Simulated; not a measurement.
**AsClGeH4O: rigid scan of one bond angle in Python**

The task is a rigid scan of one bond angle, for AsClGeH4O. SMILES: O[AsH][GeH2][Cl].

All numbers are computed with an electronic-structure code through its Python package. Level of theory: PBE/def2-SVP.

## (1) The system

Bond lengths: O1–As2 1.817 Å, As2–Ge3 2.391 Å, Ge3–Cl4 2.081 Å, O1–H5 1.039 Å, As2–H6 1.571 Å, Ge3–H7 1.592 Å, Ge3–H8 1.558 Å. Angles: O1–As2–Ge3 90.4°, O1–As2–H6 90.7°, Ge3–As2–H6 93.3°, As2–O1–H5 104.6°, As2–Ge3–Cl4 111.5°, As2–Ge3–H7 108.8°, As2–Ge3–H8 109.2°, Cl4–Ge3–H7 109.2°, Cl4–Ge3–H8 112.1°, H7–Ge3–H8 105.8°.

No structure file is read: the coordinates are typed or built in the script.

## (2) Script

The input, bend_asclgeh4o.py:

```python
import dft as az
from ase import Atoms


def main() -> None:
    atoms = Atoms(['O', 'As', 'Ge', 'Cl', 'H', 'H', 'H', 'H'], positions=[
        (-0.2115, 1.7947, -0.6737),
        (-0.5123, 1.0258, 0.9449),
        (0.178, -1.0954, 0.0845),
        (-1.2395, -1.89, -1.216),
        (-1.1017, 1.6669, -1.1945),
        (0.9369, 1.4073, 1.4171),
        (1.5564, -0.9117, -0.6913),
        (0.4858, -2.0548, 1.2732),
    ])

    first = (
        az.Crystal.molecule_from_ase(atoms).calculation()
        .basis(gaussian='def2-SVP')
        .functional('pbe')
        .relax(force_tolerance=0.02, max_steps=80)
    )
    atoms.positions = first.run(threads=1).report['positions_ang']

    rows = []
    for angle in [85, 95, 105, 115, 125, 140, 160]:
        bent = atoms.copy()
        bent.set_angle(1, 0, 4, angle, indices=[4])
        calculation = (
            az.Crystal.molecule_from_ase(bent).calculation()
            .basis(gaussian='def2-SVP')
            .functional('pbe')
        )
        rows.append((angle, calculation.run(threads=1).report['free_energy_ev']))
    floor = min(e for _, e in rows)
    for angle, e in rows:
        print(f'angle As1-O0-H4 = {angle:3d} deg   {1000 * (e - floor):9.1f} meV')


if __name__ == '__main__':
    main()
```

## (3) The run

Command:

```
$ python bend_asclgeh4o.py
```

Log:

```text
angle As1-O0-H4 =  85 deg       276.3 meV
angle As1-O0-H4 =  95 deg        65.7 meV
angle As1-O0-H4 = 105 deg         0.0 meV
angle As1-O0-H4 = 115 deg        48.2 meV
angle As1-O0-H4 = 125 deg       180.5 meV
angle As1-O0-H4 = 140 deg       471.9 meV
angle As1-O0-H4 = 160 deg       871.9 meV
```

Run time: 2.1 min. Hardware: 1 thread of Arm Neoverse V2, shared host; peak memory 0.24 GiB.

## (4) How the relaxation of run 0 went

Relaxation path:

```csv
step,E - E(step 1) (eV),largest force component (eV/Å)
1,0.0000,2.5962
2,-0.2828,0.6437
3,-0.3284,0.1935
4,-0.3344,0.0603
5,-0.3364,0.0335
6,-0.3377,0.0307
7,-0.3382,0.0267
8,-0.3385,0.0821
9,-0.3388,0.0507
10,-0.3395,0.0175
11,-0.3393,0.3385
12,-0.3414,0.0711
13,-0.3422,0.2450
14,-0.3434,0.2243
15,-0.3446,0.3260
16,-0.3473,0.1253
17,-0.3473,0.1254
18,-0.3482,0.1063
19,-0.3496,0.0270
20,-0.3496,0.0237
21,-0.3497,0.0131
```

Step 1 is the start. Step 11 was tried and not accepted.

Before: Bond lengths: O1–As2 1.817 Å, As2–Ge3 2.391 Å, Ge3–Cl4 2.081 Å, O1–H5 1.039 Å, As2–H6 1.571 Å, Ge3–H7 1.592 Å, Ge3–H8 1.558 Å. Angles: O1–As2–Ge3 90.4°, O1–As2–H6 90.7°, Ge3–As2–H6 93.3°, As2–O1–H5 104.6°, As2–Ge3–Cl4 111.5°, As2–Ge3–H7 108.8°, As2–Ge3–H8 109.2°, Cl4–Ge3–H7 109.2°, Cl4–Ge3–H8 112.1°, H7–Ge3–H8 105.8°.

After: Bond lengths: O1–As2 1.838 Å, As2–Ge3 2.471 Å, Ge3–Cl4 2.216 Å, O1–H5 0.983 Å, As2–H6 1.549 Å, Ge3–H7 1.554 Å, Ge3–H8 1.556 Å. Angles: O1–As2–Ge3 91.3°, O1–As2–H6 93.7°, Ge3–As2–H6 91.8°, As2–O1–H5 105.2°, As2–Ge3–Cl4 97.6°, As2–Ge3–H7 115.5°, As2–Ge3–H8 118.8°, Cl4–Ge3–H7 105.1°, Cl4–Ge3–H8 106.2°, H7–Ge3–H8 111.1°.

Run 0 is this relaxation; the runs after it count from 1.

## (5) What each run gave

From the records of these 7 runs:

```csv
run,energy from run 3 (eV),SCF cycles,CPU time (s)
1,0.2763,17,3.5
2,0.0657,17,3.8
3,0.0000,17,3.5
4,0.0482,17,3.6
5,0.1805,17,3.6
6,0.4719,17,3.5
7,0.8719,17,3.5
```

## (6) Outcome

```
                    quantity                    value
               runs compared                        7
angle As1-O0-H4 (as printed)  160 deg       871.9 meV
```

What this shows: All 7 runs converged. Run 0: After 19 moves the largest shift is 0.485 Å, of atom 4 (Cl). The scan is rigid, and the energies are electronic, in a modest basis. The zero is the lowest point of the grid, which needn't be the minimum.
